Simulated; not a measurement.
# YSe (rocksalt): exact exchange against the cheap answer (a further series), part 3 of 3

Aim: see how the gap and pressure of YSe (rocksalt) move with the amount and range of exact exchange, and what each run costs.

DFT at several levels, plane waves, PAW. Earlier steps stand in the parts before.

### 4 PBE0 form (fraction 0.5)

Input file input.yaml:

```yaml
crystal:
  lattice:
    - [0.0, 2.8750011342, 2.8750011342]
    - [2.8750011342, 0.0, 2.8750011342]
    - [2.8750011342, 2.8750011342, 0.0]
  atoms:
    - { symbol: "Y", position: [0.5, 0.5, 0.5] }
    - { symbol: Se, position: [0.0, 0.0, 0.0] }
basis:
  ecutwfc: 420
  ecutrho_ratio: 4
kpoints:
  mp_grid: { grid: [6, 6, 6] }
hamiltonian:
  xc: { exchange: pbe, correlation: pbe, exx: { coeff: 0.5 } }
scf:
  occupations: { method: gaussian, width: 0.05 }
  n_extra_bands: 9
output:
  forces: true
  stress: true
  eigenvalues: true
  populations: true
  dos: { projected: true, de: 0.02 }
```

The run is started by

```sh
$ dft run input.yaml --threads 4 --pin off --max-ram 8192MiB --backend cpu --events-out ev --progress --plain --runs-dir out
```

What it wrote:

```text
Warning: output.stress: scf.convergence.dr2_threshold = 1e-7 eV (the SCF's general default) is looser than the 2e-10 eV advised for a printed stress (1e-10 eV for each atom of the cell: 2). What an SCF threshold leaves in a stress goes as its square root, and in the free energy as the threshold itself, and one threshold admits the most on a small cell: of the crystals measured, under no hybrid functional and no lock of the moments, on runs that ended without the residual-converged pass, on stresses that held no estimate of that error, the worst erred by over 100 MPa in a component at 1e-7 eV an atom and by under 5 at 1e-10. Set scf.convergence.dr2_threshold to 2e-10 eV or tighter. The threshold is an SCF's pass mark: one that does not reach it within its budget of iterations ends unconverged, or closes short of it on a stop that the run arms, and scf.convergence.dr2_threshold's page says what that costs each kind of run
Warning: output.stress: scf.exx.energy_threshold = 1e-6 eV is looser than the 2e-8 eV advised for a stress under a hybrid functional (1e-8 eV for each atom of the cell: 2). Every SCF of the exchange loop can meet its threshold on dr2 while the loop round them stops early: no threshold on dr2 bounds what that leaves in the stress. Set scf.exx.energy_threshold to 2e-8 eV or tighter. The threshold is the loop's pass mark: a loop that does not reach it within its budget of cycles ends unconverged, and scf.exx.energy_threshold's page has the law
Warning: RAYON_NUM_THREADS=4 ignored (pool sized by the plan → 4); use --threads N
scf.n_extra_bands = 9 over 14 filled bands (N_el = 27.0): the run solves 23 bands
Engine: dft, aarch64-unknown-linux-gnu
Pseudopotentials: kind: paw
Pseudopotential: Y, paw, valence charge 11, recommended cutoff 420 eV (normal), Y.paw
Pseudopotential: Se, paw, valence charge 16, recommended cutoff 420 eV (normal), Se.paw
Functional definition: unnamed
  parameter a_1 = 0.5
  exchange = (1 - a_1)*pbe_x + a_1*exact_x
  correlation = pbe_c
Crystal: 2 atoms, lattice volume = 47.527 Å³
Basis set: ecut = 420 eV, 941 PW (Γ), exchange–correlation on 60×60×60 points (8 copies of the dense FFT grid, shifted against one another)
Bands: 23, of which v1, the nominal top of the filled ones, is band 14 counted from 1 (13 counted from 0)
Symmetry: 48 space group operations
Space group: Fm-3m (ITA 225), of the structure as read, at distance tolerance 3.6e-5 Å
k-points: 16 of 216
Non-local potential: Y, projectors of the file, l = 0: 3, l = 1: 2, l = 2: 2, l = 3: 1
Non-local potential: Se, projectors of the file, l = 0: 2, l = 1: 2, l = 2: 3, l = 3: 1
PAW form: soft (Blöchl's): semilocal exchange-correlation on the pseudo side does not see the compensation charge
PAW frozen core: Y, regenerated for the run's functional, and the local potential with it (the file was generated under x = pbe(κ = 0.804, μ = 0.2195149727645171), c = pbe(β = 0.06672455060314922))
PAW frozen core: Se, regenerated for the run's functional, and the local potential with it (the file was generated under x = pbe(κ = 0.804, μ = 0.2195149727645171), c = pbe(β = 0.06672455060314922))
PAW one-centre angular grid: Y, 590 points (default); XC on 64 Gauss nodes
PAW one-centre angular grid: Se, 590 points (default); XC on 64 Gauss nodes
Initial density: superposition of atomic densities (neutral atoms: chi_scale 0, normalization atom), corrected by the library's trained network
Initial wavefunctions: pseudopotential atomic-orbital guess
Functional: x = pbe(κ = 0.804, μ = 0.2195149727645171), c = pbe(β = 0.06672455060314922), warm-up for x = 0.5 pbe(κ = 0.804, μ = 0.2195149727645171) + 0.5 exact, c = pbe(β = 0.06672455060314922)
SCF iter   1: F=—  HF=-9321.330057 eV  |F-HF|=—  |Δ(HF+E_count)|=         —  Δρ=1.91e-3  dr2=1.61e-3  ethr=1.77e-3  ⟨swp⟩=7.1  Hψ=1550  notcnv=0
preconditioner: auto → none  [insulator: Δε(μ)=0.265 eV  Ē_g=11.734 eV  σ=0.050 eV  W_gap=0.75  n_scr=14 (ndim 8)  ℏωp=16.2 eV  f_vac=0.000  D(μ)=0.67/eV (n_scr^D=0)]
iter 2 solved again at ethr=4.59e-7 eV; its pass at ethr=5.96e-6 eV (dr2=1.24e-4 eV) is discarded
SCF iter   2: F=—  HF=-9321.329272 eV  |F-HF|=—  |Δ(HF+E_count)|=   7.85e-4  Δρ=5.38e-4  dr2=1.23e-4  ethr=4.59e-7  ⟨swp⟩=2.1  Hψ=1522  notcnv=0  defer=1
SCF iter   3: F=—  HF=-9321.329247 eV  |F-HF|=—  |Δ(HF+E_count)|=   2.52e-5  Δρ=1.09e-4  dr2=2.82e-6  ethr=4.56e-7  ⟨swp⟩=3.1  Hψ=662  notcnv=0  defer=1
SCF iter   4: F=—  HF=-9321.329250 eV  |F-HF|=—  |Δ(HF+E_count)|=   3.58e-6  Δρ=3.37e-5  dr2=1.32e-7  ethr=1.04e-8  ⟨swp⟩=3.0  Hψ=701  notcnv=0
SCF iter   5: F=-9321.329251 eV  HF=-9321.329251 eV  |F-HF|=2.38e-9  |Δ(HF+E_count)|=   6.44e-7  Δρ=2.13e-6  dr2=7.86e-10  ethr=4.90e-10  ⟨swp⟩=3.4  Hψ=781  notcnv=0
SCF 1 converged in 5 iterations: F = -9321.329251 eV  dr2 = 7.86e-10
Initial density: handed on by an earlier stage of this run
Initial wavefunctions: those handed on with the density
Functional: x = 0.5 pbe(κ = 0.804, μ = 0.2195149727645171) + 0.5 exact, c = pbe(β = 0.06672455060314922)
Frozen-core exchange: fock
iter 1 solved again at ethr=2.23e-4 eV; its pass at ethr=1.00e-1 eV (dr2=6.02e-2 eV) is discarded
SCF iter   1: F=—  HF=-9329.101440 eV  |F-HF|=—  |Δ(HF+E_count)|=         —  Δρ=8.54e-3  dr2=7.35e-2  ethr=2.23e-4  ⟨swp⟩=4.1  Hψ=1813  notcnv=0
preconditioner: auto → none  [insulator: Δε(μ)=0.866 eV  Ē_g=13.630 eV  σ=0.050 eV  W_gap=0.75  n_scr=14 (ndim 8)  ℏωp=14.3 eV  f_vac=0.000  D(μ)=0.67/eV (n_scr^D=0)]
SCF iter   2: F=—  HF=-9329.058737 eV  |F-HF|=—  |Δ(HF+E_count)|=   4.27e-2  Δρ=3.83e-3  dr2=1.10e-2  ethr=2.23e-4  ⟨swp⟩=3.0  Hψ=996  notcnv=0
SCF iter   3: F=—  HF=-9329.057061 eV  |F-HF|=—  |Δ(HF+E_count)|=   1.68e-3  Δρ=1.41e-3  dr2=7.36e-3  ethr=1.47e-5  ⟨swp⟩=3.0  Hψ=671  notcnv=0
[... 2 lines left out ...]
SCF 2 converged in 5 iterations: F = -9329.056886 eV  dr2 = 4.16e-8
hybrid outer 1: dexx = +3.480e-2 eV, tail = 5.68e-2 eV
Frozen-core exchange: fock
[... 1 line left out ...]
preconditioner: auto → none  [insulator: Δε(μ)=0.865 eV  Ē_g=13.531 eV  σ=0.050 eV  W_gap=0.75  n_scr=14 (ndim 8)  ℏωp=14.3 eV  f_vac=0.000  D(μ)=0.67/eV (n_scr^D=0)]
[... 3 lines left out ...]
SCF 3 stopped early in 4 iterations: F = -9329.100278 eV  dr2 = 7.74e-5
hybrid outer 2: dexx = +2.235e-3 eV, tail = 7.39e-4 eV, Δε = 9.90e-2 eV (about 1.15e-2 eV left of the loop's levels)
Frozen-core exchange: fock
[... 1 line left out ...]
preconditioner: auto → none  [insulator: Δε(μ)=0.863 eV  Ē_g=13.520 eV  σ=0.050 eV  W_gap=0.75  n_scr=14 (ndim 8)  ℏωp=14.3 eV  f_vac=0.000  D(μ)=0.67/eV (n_scr^D=0)]
SCF iter   2: F=—  HF=-9329.099950 eV  |F-HF|=—  |Δ(HF+E_count)|=   1.14e-6  Δρ=2.04e-5  dr2=1.93e-5  ethr=1.12e-8  ⟨swp⟩=3.9  Hψ=733  notcnv=0
SCF iter   3: F=—  HF=-9329.099950 eV  |F-HF|=—  |Δ(HF+E_count)|=   1.10e-8  Δρ=3.88e-6  dr2=1.93e-5  ethr=2.71e-10  ⟨swp⟩=3.6  Hψ=728  notcnv=0
SCF iter   4: F=—  HF=-9329.100319 eV  |F-HF|=—  |Δ(HF+E_count)|=   3.69e-4  Δρ=3.90e-5  dr2=1.93e-6  ethr=6.54e-12  ⟨swp⟩=5.1  Hψ=1383  notcnv=0
SCF iter   5: F=—  HF=-9329.100318 eV  |F-HF|=—  |Δ(HF+E_count)|=   7.07e-7  Δρ=8.90e-6  dr2=2.23e-7  ethr=6.54e-12  ⟨swp⟩=4.4  Hψ=1176  notcnv=0
SCF iter   6: F=—  HF=-9329.100318 eV  |F-HF|=—  |Δ(HF+E_count)|=   1.22e-8  Δρ=2.40e-6  dr2=2.13e-7  ethr=6.54e-12  ⟨swp⟩=4.0  Hψ=886  notcnv=0
SCF iter   7: F=—  HF=-9329.100318 eV  |F-HF|=—  |Δ(HF+E_count)|=  2.15e-10  Δρ=4.71e-7  dr2=2.12e-7  ethr=2.91e-12  ⟨swp⟩=2.0  Hψ=587  notcnv=0
SCF iter   8: F=—  HF=-9329.100319 eV  |F-HF|=—  |Δ(HF+E_count)|=   1.17e-6  Δρ=7.74e-6  dr2=6.88e-8  ethr=1.00e-12  ⟨swp⟩=5.0  Hψ=1080  notcnv=0
SCF iter   9: F=-9329.100319 eV  HF=-9329.100319 eV  |F-HF|=1.82e-12  |Δ(HF+E_count)|=   2.41e-8  Δρ=1.63e-7  dr2=8.54e-9  ethr=1.00e-12  ⟨swp⟩=4.0  Hψ=897  notcnv=0
SCF 4 converged in 9 iterations: F = -9329.100319 eV  dr2 = 8.54e-9
  Residual-converged pass: ⟨swp⟩=2.0  Hψ=425  notcnv=0  max |occ|·‖R‖ = 2.4e-6 eV (tolerance 2.4e-6 eV)  dr2=8.54e-9  dr2_onsite=1.12e-12  max |Δocc| = 2.2e-133
hybrid outer 3: dexx = +3.132e-6 eV, tail = 1.24e-6 eV, Δε = 1.07e-2 eV (about 4.83e-4 eV left of the loop's levels)
Frozen-core exchange: fock
SCF iter   1: F=—  HF=-9329.100319 eV  |F-HF|=—  |Δ(HF+E_count)|=         —  Δρ=3.05e-6  dr2=5.48e-9  ethr=8.32e-10  ⟨swp⟩=5.4  Hψ=902  notcnv=0
preconditioner: auto → none  [insulator: Δε(μ)=0.863 eV  Ē_g=13.521 eV  σ=0.050 eV  W_gap=0.75  n_scr=14 (ndim 8)  ℏωp=14.3 eV  f_vac=0.000  D(μ)=0.67/eV (n_scr^D=0)]
SCF iter   2: F=-9329.100319 eV  HF=-9329.100319 eV  |F-HF|=7.28e-11  |Δ(HF+E_count)|=   2.19e-9  Δρ=8.52e-7  dr2=4.24e-10  ethr=1.71e-11  ⟨swp⟩=3.1  Hψ=727  notcnv=0
SCF 5 converged in 2 iterations: F = -9329.100319 eV  dr2 = 4.24e-10
  Residual-converged pass: ⟨swp⟩=2.2  Hψ=572  notcnv=0  max |occ|·‖R‖ = 2.4e-6 eV (tolerance 2.4e-6 eV)  dr2=4.26e-10  dr2_onsite=2.91e-11  max |Δocc| = 5.6e-133
hybrid outer 4: dexx = +1.495e-9 eV, tail = 9.72e-10 eV, Δε = 2.37e-4 eV (about 5.25e-5 eV left of the loop's levels), ΔF = 3.16e-30 eV/Å (tail 2.20e-30)
hybrid SCF converged: 4 outer / 20 inner (+5 warm-up), last move |dexx| = 1.49e-9 eV, tail = 9.72e-10 eV
Stability not checked: this state was not tested for a lower state beside it, because the functional holds exact exchange (a hybrid, or Hartree-Fock), whose exchange loop this test does not read (fock_operator; see scf.lower_state_search)
Free energy (F): -9329.100319 eV
Frozen-core exchange: fock
Harris-Foulkes:  -9329.100319 eV  (|F-HF|=7.28e-11)
Internal energy: -9329.099487 eV  (E = F + TS)
E sigma→0 (E₀):  -9329.099903 eV
Entropy (-TS):   -0.000832 eV (-0.416 meV/atom)
Fermi energy:    13.178905 eV
--- Per-component energies (eV) ---
  E_band       = -593.888802
  E_kinetic    = 423.617648
  E_local      = -2894.451166  (includes V_loc(G=0)·N_el)
  E_nonlocal   = -547.523691
  E_hartree    = 1356.549525
  E_xc         = -151.419269
  E_vxc        = -163.027139  (∫ρ·V_xc dr)
  E_exx        = -213.588342  (= α·E_x^exact, valence–valence)
  E_paw        = -4654.758421  (= ΣΔE_a)
  E_vpaw       = 301.573436  (= ΣTr[D̂ρ^β])
  E_aug_tail   = -0.000574  (compensation charges beyond the density's cutoff)
  E_ewald      = -2644.624043
  E_core_change = -2.901153  (= ΣΔE_core)
  E_smearing   = -0.000832  (= −TS)
  E_closure    = -0.000000  (closes the sum)
  Σ components = -9329.100319   (vs F -9329.100319, Δ=0.00e0)
--- Forces (eV/Å), atoms counted from 1 ---
  atom   1  Y      0.00000000    -0.00000000    -0.00000000
  atom   2  Se    -0.00000000     0.00000000    -0.00000000
  max |Σ_I F_I| component: 1.86e-29 eV/Å
--- Stress (GPa, compression-positive) ---
       -2.026711       0.000000       0.000000
        0.000000      -2.026711      -0.000000
        0.000000      -0.000000      -2.026711
  P = ⅓ Tr σ = -2.0267 GPa (-20.267 kbar)
--- Band table (eV; the first three rows and the last of 16) ---
  k-point 0: bands = ["-45.4775", "-45.4775", "-45.4742", "-45.4742", "-45.4742", "-38.5113", "-15.7684", "-15.7684", "-15.7684", "-6.6715", "7.8570", "7.8570", "7.8570", "12.8054", "12.8054", "12.8054", "14.9213", "14.9213", "14.9218", "20.2605", "27.4562", "27.4562", "27.4562"]
  k-point 1: bands = ["-45.4775", "-45.4775", "-45.4741", "-45.4741", "-45.4741", "-38.5051", "-15.8698", "-15.7712", "-15.7712", "-6.3598", "6.2102", "7.1222", "7.1222", "13.1551", "14.1387", "14.1387", "16.1646", "16.1646", "16.5714", "21.5691", "24.7289", "25.4643", "25.4643"]
  k-point 2: bands = ["-45.4774", "-45.4774", "-45.4740", "-45.4740", "-45.4739", "-38.4944", "-16.0666", "-15.7802", "-15.7802", "-5.6877", "4.0352", "6.0935", "6.0935", "14.3695", "15.7101", "15.7101", "18.1831", "18.7332", "18.7332", "22.2457", "22.4168", "22.4168", "25.7802"]
  k-point 15: bands = ["-45.4776", "-45.4774", "-45.4740", "-45.4739", "-45.4738", "-38.4795", "-16.0072", "-15.9211", "-15.8885", "-5.6823", "4.9158", "5.5992", "5.7154", "11.9861", "16.5073", "16.7224", "17.8967", "18.1187", "19.6911", "22.0937", "23.5625", "24.4111", "26.2356"]
--- Löwdin populations: 2 sites ---
  site symbol       q [e]
     0      Y     10.5378
     1     Se     16.3668
  spilling = 0.003536 (of n_electrons = 27.000000)
```

Run time: 15 s. Hardware: 4 threads of Arm Neoverse V2, shared host; peak memory 1.5 GiB.

In short: volume 23.764 Å³/atom, pressure -2.03 GPa, metallic.

States per cell in windows of 1 eV (zero at the Fermi level), total and by projection:

```tsv
from	to	total	Y 4d	Se 4p	Y 5s
-7	-6	1.31	0.21	1.07	0.00
-6	-5	0.10	0.01	0.09	0.00
-5	-4	0.00	0.00	0.00	0.00
-4	-3	0.01	0.01	0.00	0.00
-3	-2	0.15	0.13	0.01	0.00
-2	-1	0.29	0.24	0.03	0.00
-1	0	0.46	0.37	0.04	0.01
0	1	0.58	0.44	0.05	0.02
1	2	0.80	0.60	0.05	0.04
2	3	1.26	1.00	0.05	0.07
3	4	2.41	1.83	0.15	0.17
4	5	3.27	2.15	0.23	0.38
5	6	1.16	0.55	0.12	0.10
```

Below -7 eV the file holds 4.6 more states, down to its end at -10 eV.

The projection uses the shells of the potentials' files: it has no valence p orbitals on Y, so such weight is missing from the shares.

### 5 All levels side by side

What follows sums up all 3 parts.

| level | exact exchange | gap on the mesh (eV) | change of gap (eV) | pressure (GPa) | wall time | CPU time |
| --- | --- | --- | --- | --- | --- | --- |
| PBE (earlier series) | 0.00 | metal | 0 | 0.8 | 0.47 s | 1.3 s |
| HSE06 form (fraction 0.45, screening 0.3 Å⁻¹) | 0.45 | metal | 0 | -1.3 | 14 s | 47 s |
| CAM-B3LYP | by range | metal | 0 | 0.6 | 15 s | 50 s |
| PBE0 form (fraction 0.5) | 0.50 | metal | 0 | -2.0 | 15 s | 50 s |

Changes count from PBE. Times are on 4 threads of Arm Neoverse V2, shared host; the hybrid runs also made densities of states.

Every hybrid shown leaves the cell metallic on this mesh. The pressure spans -2.0 to 0.8 GPa, negative where a level wants a smaller cell on this coarse mesh, whose own error is in all of them. «metal» means no gap on the mesh; bands that overlap can still move apart without opening one. The median run with exact exchange took 39 times the CPU time of the cheap one. Gaps are over this coarse mesh alone, and total energies of different levels can't be compared. Spin polarisation wasn't allowed in this run. The program warned that the SCF threshold is loose for the stress of this hybrid run. For a metal under a hybrid functional this mesh is coarse.
